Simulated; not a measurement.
# LaSiO: one candidate of a structure search, part 2 of 3

The task: take a trial cell of LaSiO to zero force and stress.

DFT PBE, scalar-relativistic, plane waves, PAW. Earlier steps stand in the parts before.

## 3. Rough relaxation on the coarse mesh

input.yaml reads:

```yaml
crystal:
  lattice:
    - [3.90522864, 0.0, 0.0]
    - [-1.95261432, 3.38202721, 0.0]
    - [0.0, 0.0, 3.82393991]
  atoms:
    - { symbol: La, position: [0.0, 0.0, 0.5] }
    - { symbol: Si, position: [0.66666667, 0.33333333, 0.0] }
    - { symbol: O, position: [0.33333333, 0.66666667, 0.0] }
basis:
  ecutwfc: 420
kpoints:
  mp_grid: { grid: [6, 6, 4] }
hamiltonian:
  xc: pbe
scf:
  occupations: { method: gaussian, width: 0.1 }
  lower_state_search: "off"
output:
  forces: true
  stress: true
  eigenvalues: true
relax:
  adjacent_minimum: "off"
  f_tol: 0.04
  max_steps: 70
  cell: { stress_tol: 0.4 }
```

On the command line:

```bash
dft run input.yaml --threads 1 --pin off --max-ram 2560MiB --backend cpu --events-out ev --progress --plain --runs-dir out
```

Standard output:

```text
Warning: RAYON_NUM_THREADS=1 ignored (pool sized by the plan → 1); use --threads N
Engine: dft, x86_64-unknown-linux-gnu
Pseudopotentials: kind: paw
Pseudopotential: La, paw, valence charge 11, recommended cutoff 420 eV (normal), La.paw
Pseudopotential: Si, paw, valence charge 4, recommended cutoff 420 eV (normal), Si.paw
Pseudopotential: O, paw, valence charge 6, recommended cutoff 420 eV (normal), O.paw
Functional definition: PBE
  parameter kappa = 0.804
  parameter beta = 0.06672455060314922
  exchange = pbe_x(kappa = kappa, mu = beta*pi^2/3)
  correlation = pbe_c(beta = beta)
Crystal: 3 atoms, lattice volume = 50.505 Å³
Basis set: ecut = 420 eV, 1009 PW (Γ), exchange–correlation on 54×54×54 points (8 copies of the dense FFT grid, shifted against one another)
Bands: 15, of which v1, the nominal top of the filled ones, is band 11 counted from 1 (10 counted from 0)
Symmetry: 12 space group operations
Space group: P-6m2 (ITA 187), of the structure as read, at distance tolerance 3.7e-5 Å
k-points: 21 of 144 (time reversal used)
Non-local potential: La, projectors of the file, l = 0: 3, l = 1: 2, l = 2: 2, l = 3: 3
Non-local potential: Si, projectors of the file, l = 0: 2, l = 1: 2, l = 2: 2
Non-local potential: O, projectors of the file, l = 0: 2, l = 1: 2, l = 2: 1
PAW form: soft (Blöchl's): semilocal exchange-correlation on the pseudo side does not see the compensation charge
PAW one-centre angular grid: La, 590 points (default); XC on 64 Gauss nodes
PAW one-centre angular grid: Si, 110 points (default); XC on 64 Gauss nodes
PAW one-centre angular grid: O, 110 points (default); XC on 64 Gauss nodes
Initial density: superposition of atomic densities (neutral atoms: chi_scale 0, normalization atom), corrected by the library's trained network
Initial wavefunctions: pseudopotential atomic-orbital guess
Functional: x = pbe(κ = 0.804, μ = 0.2195149727645171), c = pbe(β = 0.06672455060314922)
SCF iter   1: F=—  HF=-7453.355658 eV  |F-HF|=—  |Δ(HF+E_count)|=         —  Δρ=6.97e-3  dr2=1.45e-2  ethr=1.77e-3  ⟨swp⟩=4.3  Hψ=1604  notcnv=0
preconditioner: auto → none  [insulator: Δε(μ)=0.164 eV  Ē_g=11.342 eV  σ=0.100 eV  W_gap=0.72  n_scr=8 (ndim 8)  ℏωp=22.8 eV  f_vac=0.000  D(μ)=1.22/eV (n_scr^D=8)  ε∞_Penn≈5.0]
SCF iter   2: F=—  HF=-7453.353451 eV  |F-HF|=—  |Δ(HF+E_count)|=   2.21e-3  Δρ=3.13e-3  dr2=1.86e-3  ethr=6.92e-5  ⟨swp⟩=2.4  Hψ=683  notcnv=0
SCF iter   3: F=—  HF=-7453.353938 eV  |F-HF|=—  |Δ(HF+E_count)|=   4.86e-4  Δρ=1.02e-3  dr2=4.07e-4  ethr=8.85e-6  ⟨swp⟩=2.7  Hψ=590  notcnv=0
SCF iter   4: F=—  HF=-7453.353950 eV  |F-HF|=—  |Δ(HF+E_count)|=   1.22e-5  Δρ=2.61e-4  dr2=1.82e-5  ethr=1.94e-6  ⟨swp⟩=2.2  Hψ=456  notcnv=0
SCF iter   5: F=—  HF=-7453.353928 eV  |F-HF|=—  |Δ(HF+E_count)|=   2.23e-5  Δρ=4.48e-5  dr2=3.53e-7  ethr=8.68e-8  ⟨swp⟩=2.6  Hψ=549  notcnv=0
SCF iter   6: F=-7453.353928 eV  HF=-7453.353928 eV  |F-HF|=3.17e-9  |Δ(HF+E_count)|=   4.09e-7  Δρ=3.91e-6  dr2=3.99e-9  ethr=4.76e-10  ⟨swp⟩=6.6  Hψ=1484  notcnv=0
SCF 1 converged in 6 iterations: F = -7453.353928 eV  dr2 = 3.99e-9
relax step   1: F+E_penalty+E_count = -7453.35392791 eV  Δ(F+E_penalty+E_count) = +0.000e0 eV  max|allowed force component| = 7.401e-16 eV/Å  Δτ_max = 0.0000 Å  P = +7.481 GPa  Ω = 50.505 Å³  (6 SCF iters, dr2 threshold 1.00e-7 eV, accepted)
Crystal: 3 atoms, lattice volume = 54.015 Å³
Basis set: ecut = 420 eV, 1057 PW (Γ), exchange–correlation on 54×54×54 points (8 copies of the dense FFT grid, shifted against one another)
Initial density: handed on by an earlier stage of this run
Initial wavefunctions: those handed on with the density
iter 1 solved again at ethr=3.62e-4 eV; its pass at ethr=3.10e-3 eV (dr2=7.60e-2 eV) is discarded
SCF iter   1: F=—  HF=-7453.494244 eV  |F-HF|=—  |Δ(HF+E_count)|=         —  Δρ=9.76e-3  dr2=7.60e-2  ethr=3.62e-4  ⟨swp⟩=1.0  Hψ=2704  notcnv=0
preconditioner: auto → none  [insulator: Δε(μ)=0.111 eV  Ē_g=11.199 eV  σ=0.100 eV  W_gap=0.53  n_scr=8 (ndim 8)  ℏωp=22.0 eV  f_vac=0.000  D(μ)=2.33/eV (n_scr^D=20)  ε∞_Penn≈4.9]
SCF iter   2: F=—  HF=-7453.480615 eV  |F-HF|=—  |Δ(HF+E_count)|=   1.36e-2  Δρ=2.51e-3  dr2=3.49e-3  ethr=3.62e-4  ⟨swp⟩=2.0  Hψ=504  notcnv=0
SCF iter   3: F=—  HF=-7453.479698 eV  |F-HF|=—  |Δ(HF+E_count)|=   9.18e-4  Δρ=8.29e-4  dr2=5.28e-4  ethr=1.66e-5  ⟨swp⟩=2.2  Hψ=549  notcnv=0
SCF iter   4: F=—  HF=-7453.479603 eV  |F-HF|=—  |Δ(HF+E_count)|=   9.49e-5  Δρ=3.15e-4  dr2=3.72e-5  ethr=2.51e-6  ⟨swp⟩=2.3  Hψ=454  notcnv=0
SCF iter   5: F=—  HF=-7453.479599 eV  |F-HF|=—  |Δ(HF+E_count)|=   3.56e-6  Δρ=6.55e-5  dr2=1.23e-6  ethr=1.77e-7  ⟨swp⟩=2.4  Hψ=486  notcnv=0
SCF iter   6: F=-7453.479600 eV  HF=-7453.479600 eV  |F-HF|=9.45e-9  |Δ(HF+E_count)|=   9.43e-7  Δρ=5.85e-6  dr2=1.27e-8  ethr=1.43e-9  ⟨swp⟩=6.6  Hψ=1729  notcnv=0
SCF 2 converged in 6 iterations: F = -7453.479600 eV  dr2 = 1.27e-8
relax step   2: F+E_penalty+E_count = -7453.47960011 eV  Δ(F+E_penalty+E_count) = -1.257e-1 eV  max|allowed force component| = 5.459e-16 eV/Å  Δτ_max = 0.0000 Å  P = +0.588 GPa  Ω = 54.015 Å³  energy of the carried Pulay correction = -5.421e-3 eV  (6 SCF iters, dr2 threshold 3.00e-7 eV, accepted)
Crystal: 3 atoms, lattice volume = 54.421 Å³
Basis set: ecut = 420 eV, 1105 PW (Γ), exchange–correlation on 54×54×54 points (8 copies of the dense FFT grid, shifted against one another)
iter 1 solved again at ethr=1.96e-5 eV; its pass at ethr=3.10e-3 eV (dr2=4.12e-3 eV) is discarded
SCF iter   1: F=—  HF=-7453.498173 eV  |F-HF|=—  |Δ(HF+E_count)|=         —  Δρ=2.32e-3  dr2=4.32e-3  ethr=1.96e-5  ⟨swp⟩=2.1  Hψ=2867  notcnv=0
preconditioner: auto → none  [insulator: Δε(μ)=0.156 eV  Ē_g=11.161 eV  σ=0.100 eV  W_gap=0.69  n_scr=8 (ndim 8)  ℏωp=21.9 eV  f_vac=0.000  D(μ)=2.87/eV (n_scr^D=22)  ε∞_Penn≈4.9]
SCF iter   2: F=—  HF=-7453.497004 eV  |F-HF|=—  |Δ(HF+E_count)|=   1.17e-3  Δρ=7.85e-4  dr2=2.47e-4  ethr=1.96e-5  ⟨swp⟩=2.1  Hψ=453  notcnv=0
SCF iter   3: F=—  HF=-7453.497026 eV  |F-HF|=—  |Δ(HF+E_count)|=   2.17e-5  Δρ=3.23e-4  dr2=4.35e-5  ethr=1.18e-6  ⟨swp⟩=2.5  Hψ=497  notcnv=0
SCF iter   4: F=—  HF=-7453.497028 eV  |F-HF|=—  |Δ(HF+E_count)|=   2.16e-6  Δρ=1.28e-4  dr2=5.63e-6  ethr=2.07e-7  ⟨swp⟩=2.3  Hψ=440  notcnv=0
iter 5 did not close the SCF: its close was put off for the readings that it lacked (scf_convergence_deferred on its scf_iter line)
SCF iter   5: F=-7453.497030 eV  HF=-7453.497030 eV  |F-HF|=2.45e-8  |Δ(HF+E_count)|=   1.69e-6  Δρ=1.29e-5  dr2=6.18e-8  ethr=2.68e-8  ⟨swp⟩=2.8  Hψ=506  notcnv=0
SCF iter   6: F=-7453.497030 eV  HF=-7453.497030 eV  |F-HF|=1.03e-9  |Δ(HF+E_count)|=   3.63e-8  Δρ=1.74e-6  dr2=1.81e-9  ethr=2.94e-10  ⟨swp⟩=3.3  Hψ=1342  notcnv=0
SCF 3 converged in 6 iterations: F = -7453.497030 eV  dr2 = 1.81e-9
relax step   3: F+E_penalty+E_count = -7453.49703000 eV  Δ(F+E_penalty+E_count) = -1.743e-2 eV  max|allowed force component| = 5.952e-16 eV/Å  Δτ_max = 0.0000 Å  P = -0.180 GPa  Ω = 54.421 Å³  energy of the carried Pulay correction = -6.203e-3 eV  (6 SCF iters, dr2 threshold 3.00e-7 eV, accepted)
Crystal: 3 atoms, lattice volume = 54.268 Å³
Basis set: ecut = 420 eV, 1081 PW (Γ), exchange–correlation on 54×54×54 points (8 copies of the dense FFT grid, shifted against one another)
iter 1 solved again at ethr=5.10e-5 eV; its pass at ethr=3.10e-3 eV (dr2=1.07e-2 eV) is discarded
SCF iter   1: F=—  HF=-7453.507833 eV  |F-HF|=—  |Δ(HF+E_count)|=         —  Δρ=2.76e-3  dr2=1.11e-2  ethr=5.10e-5  ⟨swp⟩=1.9  Hψ=2817  notcnv=0
preconditioner: auto → none  [metal: Δε(μ)=0.042 eV  Ē_g=11.186 eV  σ=0.100 eV  W_gap=0.23  n_scr=8 (ndim 8)  ℏωp=22.0 eV  f_vac=0.000  D(μ)=3.08/eV (n_scr^D=22)]
SCF iter   2: F=—  HF=-7453.505007 eV  |F-HF|=—  |Δ(HF+E_count)|=   2.83e-3  Δρ=1.39e-3  dr2=1.20e-3  ethr=5.10e-5  ⟨swp⟩=2.0  Hψ=490  notcnv=0
SCF iter   3: F=—  HF=-7453.504798 eV  |F-HF|=—  |Δ(HF+E_count)|=   2.09e-4  Δρ=4.71e-4  dr2=7.75e-5  ethr=5.69e-6  ⟨swp⟩=2.3  Hψ=506  notcnv=0
SCF iter   4: F=—  HF=-7453.504870 eV  |F-HF|=—  |Δ(HF+E_count)|=   7.20e-5  Δρ=1.82e-4  dr2=9.39e-6  ethr=3.69e-7  ⟨swp⟩=2.1  Hψ=439  notcnv=0
iter 5 did not close the SCF: its close was put off for the readings that it lacked (scf_convergence_deferred on its scf_iter line)
SCF iter   5: F=-7453.504874 eV  HF=-7453.504874 eV  |F-HF|=7.07e-8  |Δ(HF+E_count)|=   3.89e-6  Δρ=2.18e-5  dr2=1.48e-7  ethr=4.47e-8  ⟨swp⟩=2.4  Hψ=465  notcnv=0
SCF iter   6: F=-7453.504874 eV  HF=-7453.504874 eV  |F-HF|=1.87e-9  |Δ(HF+E_count)|=   9.78e-8  Δρ=3.26e-6  dr2=5.42e-9  ethr=7.06e-10  ⟨swp⟩=4.0  Hψ=1536  notcnv=0
SCF 4 converged in 6 iterations: F = -7453.504874 eV  dr2 = 5.42e-9
relax step   4: F+E_penalty+E_count = -7453.50487395 eV  Δ(F+E_penalty+E_count) = -7.844e-3 eV  max|allowed force component| = 1.098e-15 eV/Å  Δτ_max = 0.0000 Å  P = -0.216 GPa  Ω = 54.268 Å³  energy of the carried Pulay correction = -6.228e-3 eV  (6 SCF iters, dr2 threshold 3.00e-7 eV, accepted)
Basis set: ecut = 420 eV, 1081 PW (Γ), exchange–correlation on 54×54×60 points (8 copies of the dense FFT grid, shifted against one another)
Initial wavefunctions: pseudopotential atomic-orbital guess (no wavefunctions were taken with the density)
iter 1 solved again at ethr=2.55e-7 eV; its pass at ethr=3.10e-3 eV (dr2=5.36e-5 eV) is discarded
SCF iter   1: F=—  HF=-7453.521379 eV  |F-HF|=—  |Δ(HF+E_count)|=         —  Δρ=8.95e-4  dr2=8.09e-5  ethr=2.55e-7  ⟨swp⟩=3.0  Hψ=2474  notcnv=0
preconditioner: auto → none  [metal: Δε(μ)=0.032 eV  Ē_g=11.207 eV  σ=0.100 eV  W_gap=0.18  n_scr=8 (ndim 8)  ℏωp=22.0 eV  f_vac=0.000  D(μ)=3.13/eV (n_scr^D=22)]
SCF iter   2: F=—  HF=-7453.521499 eV  |F-HF|=—  |Δ(HF+E_count)|=   1.20e-4  Δρ=3.90e-4  dr2=1.19e-5  ethr=2.55e-7  ⟨swp⟩=2.0  Hψ=503  notcnv=0
SCF iter   3: F=—  HF=-7453.521548 eV  |F-HF|=—  |Δ(HF+E_count)|=   4.94e-5  Δρ=1.24e-4  dr2=2.01e-6  ethr=5.64e-8  ⟨swp⟩=2.0  Hψ=519  notcnv=0
SCF iter   4: F=—  HF=-7453.521554 eV  |F-HF|=—  |Δ(HF+E_count)|=   5.29e-6  Δρ=2.53e-5  dr2=4.94e-7  ethr=9.55e-9  ⟨swp⟩=2.0  Hψ=524  notcnv=0
SCF iter   5: F=—  HF=-7453.521554 eV  |F-HF|=—  |Δ(HF+E_count)|=   2.03e-8  Δρ=5.23e-6  dr2=3.89e-9  ethr=2.35e-9  ⟨swp⟩=2.6  Hψ=493  notcnv=0
SCF iter   6: F=-7453.521554 eV  HF=-7453.521554 eV  |F-HF|=1.02e-10  |Δ(HF+E_count)|=   1.31e-8  Δρ=4.97e-7  dr2=5.66e-11  ethr=9.14e-12  ⟨swp⟩=4.8  Hψ=1123  notcnv=0
SCF 5 converged in 6 iterations: F = -7453.521554 eV  dr2 = 5.66e-11
relax step   5: F+E_penalty+E_count = -7453.52155376 eV  Δ(F+E_penalty+E_count) = -1.668e-2 eV  max|allowed force component| = 1.018e-15 eV/Å  Δτ_max = 0.0000 Å  P = +0.201 GPa  Ω = 54.268 Å³  stress off target by 7.98e-1 GPa  SCF on the basis re-selected at this cell (its energy is not comparable with the rows above)  (6 SCF iters)
basis re-selected at this cell: Δ(F+E_penalty+E_count) = -1.668e-2 eV, ΔP = +0.417 GPa vs the last step (what re-selecting the basis moved, of the pressure what is left beyond the Pulay correction that the steps carried, after the strain that the cell walked since its last selection, with what the two solves' SCF thresholds leave and, on support functions, any second-order correction that the steps lacked; it is no measure of the basis error at this ecutwfc). The dense FFT grid was sized anew with the basis: this SCF ran on 27×27×30 points, the steps before it on 27×27×27, so part of this shift can come from that change (see relax.cell in the input reference). This SCF's stress stands 7.98e-1 GPa from its target on what of the cell is left free (relax.cell.stress_tol is 4.00e-1 GPa) and its largest allowed force component is 1.02e-15 eV/Å (relax.f_tol is 4.00e-2 eV/Å): not within both, so this SCF does not close the relaxation
Crystal: 3 atoms, lattice volume = 54.408 Å³
Basis set: ecut = 420 eV, 1083 PW (Γ), exchange–correlation on 54×54×60 points (8 copies of the dense FFT grid, shifted against one another)
iter 1 solved again at ethr=7.40e-6 eV; its pass at ethr=3.10e-3 eV (dr2=1.55e-3 eV) is discarded
SCF iter   1: F=—  HF=-7453.523391 eV  |F-HF|=—  |Δ(HF+E_count)|=         —  Δρ=1.15e-3  dr2=1.60e-3  ethr=7.40e-6  ⟨swp⟩=1.8  Hψ=2619  notcnv=0
preconditioner: auto → none  [metal: Δε(μ)=0.021 eV  Ē_g=11.165 eV  σ=0.100 eV  W_gap=0.12  n_scr=8 (ndim 8)  ℏωp=21.9 eV  f_vac=0.000  D(μ)=3.20/eV (n_scr^D=28)]
SCF iter   2: F=—  HF=-7453.522976 eV  |F-HF|=—  |Δ(HF+E_count)|=   4.15e-4  Δρ=4.90e-4  dr2=1.57e-4  ethr=7.40e-6  ⟨swp⟩=2.0  Hψ=437  notcnv=0
SCF iter   3: F=—  HF=-7453.522945 eV  |F-HF|=—  |Δ(HF+E_count)|=   3.05e-5  Δρ=1.88e-4  dr2=1.53e-5  ethr=7.47e-7  ⟨swp⟩=2.2  Hψ=430  notcnv=0
SCF iter   4: F=—  HF=-7453.522946 eV  |F-HF|=—  |Δ(HF+E_count)|=   5.52e-7  Δρ=8.36e-5  dr2=2.87e-6  ethr=7.31e-8  ⟨swp⟩=1.9  Hψ=387  notcnv=0
iter 5 did not close the SCF: its close was put off for the readings that it lacked (scf_convergence_deferred on its scf_iter line)
SCF iter   5: F=-7453.522946 eV  HF=-7453.522946 eV  |F-HF|=1.90e-8  |Δ(HF+E_count)|=   4.33e-7  Δρ=1.78e-5  dr2=1.24e-7  ethr=1.37e-8  ⟨swp⟩=2.3  Hψ=419  notcnv=0
SCF iter   6: F=-7453.522946 eV  HF=-7453.522946 eV  |F-HF|=2.01e-10  |Δ(HF+E_count)|=   3.47e-8  Δρ=2.26e-6  dr2=2.25e-9  ethr=5.90e-10  ⟨swp⟩=2.7  Hψ=1162  notcnv=0
SCF 6 converged in 6 iterations: F = -7453.522946 eV  dr2 = 2.25e-9
relax step   6: F+E_penalty+E_count = -7453.52294624 eV  Δ(F+E_penalty+E_count) = -1.392e-3 eV  max|allowed force component| = 6.970e-16 eV/Å  Δτ_max = 0.0000 Å  P = -0.107 GPa  Ω = 54.408 Å³  energy of the carried Pulay correction = -2.961e-4 eV  (6 SCF iters, dr2 threshold 3.00e-7 eV, accepted)
iter 1 solved again at ethr=5.52e-8 eV; its pass at ethr=3.10e-3 eV (dr2=1.16e-5 eV) is discarded
SCF iter   1: F=—  HF=-7453.523292 eV  |F-HF|=—  |Δ(HF+E_count)|=         —  Δρ=5.82e-5  dr2=1.83e-7  ethr=5.52e-8  ⟨swp⟩=3.0  Hψ=2682  notcnv=0
preconditioner: auto → none  [metal: Δε(μ)=0.027 eV  Ē_g=11.169 eV  σ=0.100 eV  W_gap=0.15  n_scr=8 (ndim 8)  ℏωp=21.9 eV  f_vac=0.000  D(μ)=3.21/eV (n_scr^D=28)]
SCF iter   2: F=—  HF=-7453.523285 eV  |F-HF|=—  |Δ(HF+E_count)|=   7.18e-6  Δρ=2.83e-5  dr2=3.76e-8  ethr=8.74e-10  ⟨swp⟩=2.0  Hψ=504  notcnv=0
SCF iter   3: F=—  HF=-7453.523286 eV  |F-HF|=—  |Δ(HF+E_count)|=   1.41e-6  Δρ=4.01e-6  dr2=3.05e-9  ethr=1.79e-10  ⟨swp⟩=2.0  Hψ=510  notcnv=0
iter 4 did not close the SCF: its close was put off for the readings that it lacked (scf_convergence_deferred on its scf_iter line)
SCF iter   4: F=-7453.523286 eV  HF=-7453.523286 eV  |F-HF|=6.73e-11  |Δ(HF+E_count)|=   2.09e-8  Δρ=7.15e-7  dr2=2.85e-10  ethr=1.45e-11  ⟨swp⟩=2.0  Hψ=519  notcnv=0
iter 5 did not close the SCF: its close was put off for the readings that it lacked (scf_convergence_deferred on its scf_iter line)
SCF iter   5: F=-7453.523286 eV  HF=-7453.523286 eV  |F-HF|=2.27e-11  |Δ(HF+E_count)|=  2.06e-10  Δρ=2.64e-7  dr2=2.32e-11  ethr=1.36e-12  ⟨swp⟩=2.0  Hψ=440  notcnv=0
SCF iter   6: F=-7453.523286 eV  HF=-7453.523286 eV  |F-HF|=1.82e-12  |Δ(HF+E_count)|=  3.37e-11  Δρ=6.76e-8  dr2=1.56e-12  ethr=1.00e-12  ⟨swp⟩=2.0  Hψ=900  notcnv=0
SCF 7 converged in 6 iterations: F = -7453.523286 eV  dr2 = 1.56e-12
relax step   7: F+E_penalty+E_count = -7453.52328610 eV  Δ(F+E_penalty+E_count) = -3.399e-4 eV  max|allowed force component| = 3.714e-16 eV/Å  Δτ_max = 0.0000 Å  P = -0.101 GPa  Ω = 54.408 Å³  stress off target by 1.85e-1 GPa  SCF on the basis re-selected at this cell (its energy is not comparable with the rows above)  (6 SCF iters)
basis re-selected at this cell: Δ(F+E_penalty+E_count) = -3.399e-4 eV, ΔP = +0.006 GPa vs the last step (what re-selecting the basis moved, of the pressure what is left beyond the Pulay correction that the steps carried, after the strain that the cell walked since its last selection, with what the two solves' SCF thresholds leave and, on support functions, any second-order correction that the steps lacked; it is no measure of the basis error at this ecutwfc). This SCF's stress stands 1.85e-1 GPa from its target on what of the cell is left free (relax.cell.stress_tol is 4.00e-1 GPa) and its largest allowed force component is 3.71e-16 eV/Å (relax.f_tol is 4.00e-2 eV/Å): within both
SCF converged after 6 iterations
Free energy (F): -7453.523286 eV
Harris-Foulkes:  -7453.523286 eV  (|F-HF|=1.82e-12)
Internal energy: -7453.507255 eV  (E = F + TS)
E sigma→0 (E₀):  -7453.515271 eV
Entropy (-TS):   -0.016031 eV (-5.344 meV/atom)
Fermi energy:    11.947420 eV
--- Per-component energies (eV) ---
  E_band       = -2.991847
  E_kinetic    = 405.726483
  E_local      = -624.929647  (includes V_loc(G=0)·N_el)
  E_nonlocal   = 170.241364
  E_hartree    = 217.850254
  E_xc         = -269.048905
  E_vxc        = -289.423598  (∫ρ·V_xc dr)
  E_paw        = -6086.021363  (= ΣΔE_a)
  E_vpaw       = -100.309236  (= ΣTr[D̂ρ^β])
  E_aug_tail   = 0.002276  (compensation charges beyond the density's cutoff)
  E_ewald      = -1267.327718
  E_smearing   = -0.016031  (= −TS)
  E_closure    = -0.000000  (closes the sum)
  Σ components = -7453.523286   (vs F -7453.523286, Δ=0.00e0)
--- Forces (eV/Å), atoms counted from 1 ---
  atom   1  La     0.00000000    -0.00000000    -0.00000000
  atom   2  Si    -0.00000000     0.00000000    -0.00000000
  atom   3  O      0.00000000    -0.00000000     0.00000000
  max |Σ_I F_I| component: 2.18e-16 eV/Å
--- Stress (GPa, compression-positive) ---
       -0.184715       0.000000      -0.000000
        0.000000      -0.184715      -0.000000
       -0.000000      -0.000000       0.066220
  P = ⅓ Tr σ = -0.1011 GPa (-1.011 kbar)
--- Band table (eV; the first three rows and the last of 21) ---
  k-point 0: bands = ["-21.0272", "-7.5349", "-4.8140", "-4.3908", "-4.3908", "5.1315", "6.4108", "6.4108", "7.3184", "10.3982", "12.2826", "12.2826", "13.0571", "13.3886", "13.6314"]
  k-point 1: bands = ["-21.0142", "-7.7409", "-4.6673", "-4.3719", "-4.3719", "5.4844", "6.4529", "6.4529", "6.9520", "10.7281", "11.9643", "11.9643", "12.6271", "13.3275", "13.3275"]
  k-point 2: bands = ["-21.0012", "-7.9270", "-4.5392", "-4.3528", "-4.3528", "5.8931", "6.4929", "6.4929", "6.6281", "10.5020", "11.7369", "11.7369", "12.8643", "12.8643", "13.3575"]
  k-point 20: bands = ["-20.8890", "-7.3150", "-5.0253", "-4.9916", "-4.9699", "2.7769", "5.8661", "7.2869", "10.0447", "10.3305", "11.1169", "13.4059", "13.5793", "13.6481", "13.7785"]
--- Relaxed structure (5 steps of the walk, 5 accepted, 2 SCFs on fresh bases) ---
  F+E_penalty+E_count = -7453.52328610 eV   max|allowed force component| = 3.714e-16 eV/Å   (the final SCF, on the basis selected at the relaxed cell)
  cell:  # Å, volume = 54.4078 Å³
    - [3.8580492944830027, 4.34077687926466e-33, 0.0]
    - [-1.9290246472415014, 3.3411686980749113, 0.0]
    - [0.0, 0.0, 4.220801798850236]
  atoms:
    - { symbol: La, position: [-2.137991840120089e-34, -1.3920138605470586e-33, 0.5] }
    - { symbol: Si, position: [0.6666666666666665, 0.3333333333333332, 0.0] }
    - { symbol: O, position: [0.3333333333333332, 0.6666666666666664, 0.0] }
```

It took 39 s on 1 thread of Intel Xeon at 2.50GHz (Skylake/Cascade Lake), shared host; peak memory 0.37 GiB.

Relaxation path:

| step | energy from step 1 (eV/cell) | largest force component (eV/Å) | pressure (GPa) | volume (Å³) |
| --- | --- | --- | --- | --- |
| 1 | 0.0000 | 0.0000 | 7.48 | 50.51 |
| 2 | -0.1257 | 0.0000 | 0.59 | 54.01 |
| 3 | -0.1431 | 0.0000 | -0.18 | 54.42 |
| 4 | -0.1509 | 0.0000 | -0.22 | 54.27 |
| 5 | -0.1676 | 0.0000 | 0.20 | 54.27 |
| 6 | -0.1690 | 0.0000 | -0.11 | 54.41 |
| 7 | -0.1694 | 0.0000 | -0.10 | 54.41 |

Step 1 is the start. Steps 5, 7 each repeat the geometry before them on a plane-wave basis chosen anew, so the energy can jump there without any move.

|  | before | after | change |
| --- | --- | --- | --- |
| a (Å) | 3.905 | 3.858 | -1.2 % |
| b (Å) | 3.905 | 3.858 | -1.2 % |
| c (Å) | 3.824 | 4.221 | +10.4 % |
| volume (Å³/atom) | 16.84 | 18.14 | +7.7 % |
| shortest distance (Å) | 2.255 | 2.227 | -1.2 % |
| space group (0.01 Å) | P-6m2 | P-6m2 | same |

Forces and stress were held to the start's 12 operations: a distortion of lower symmetry was not tested.

[end of part 2 of 3]
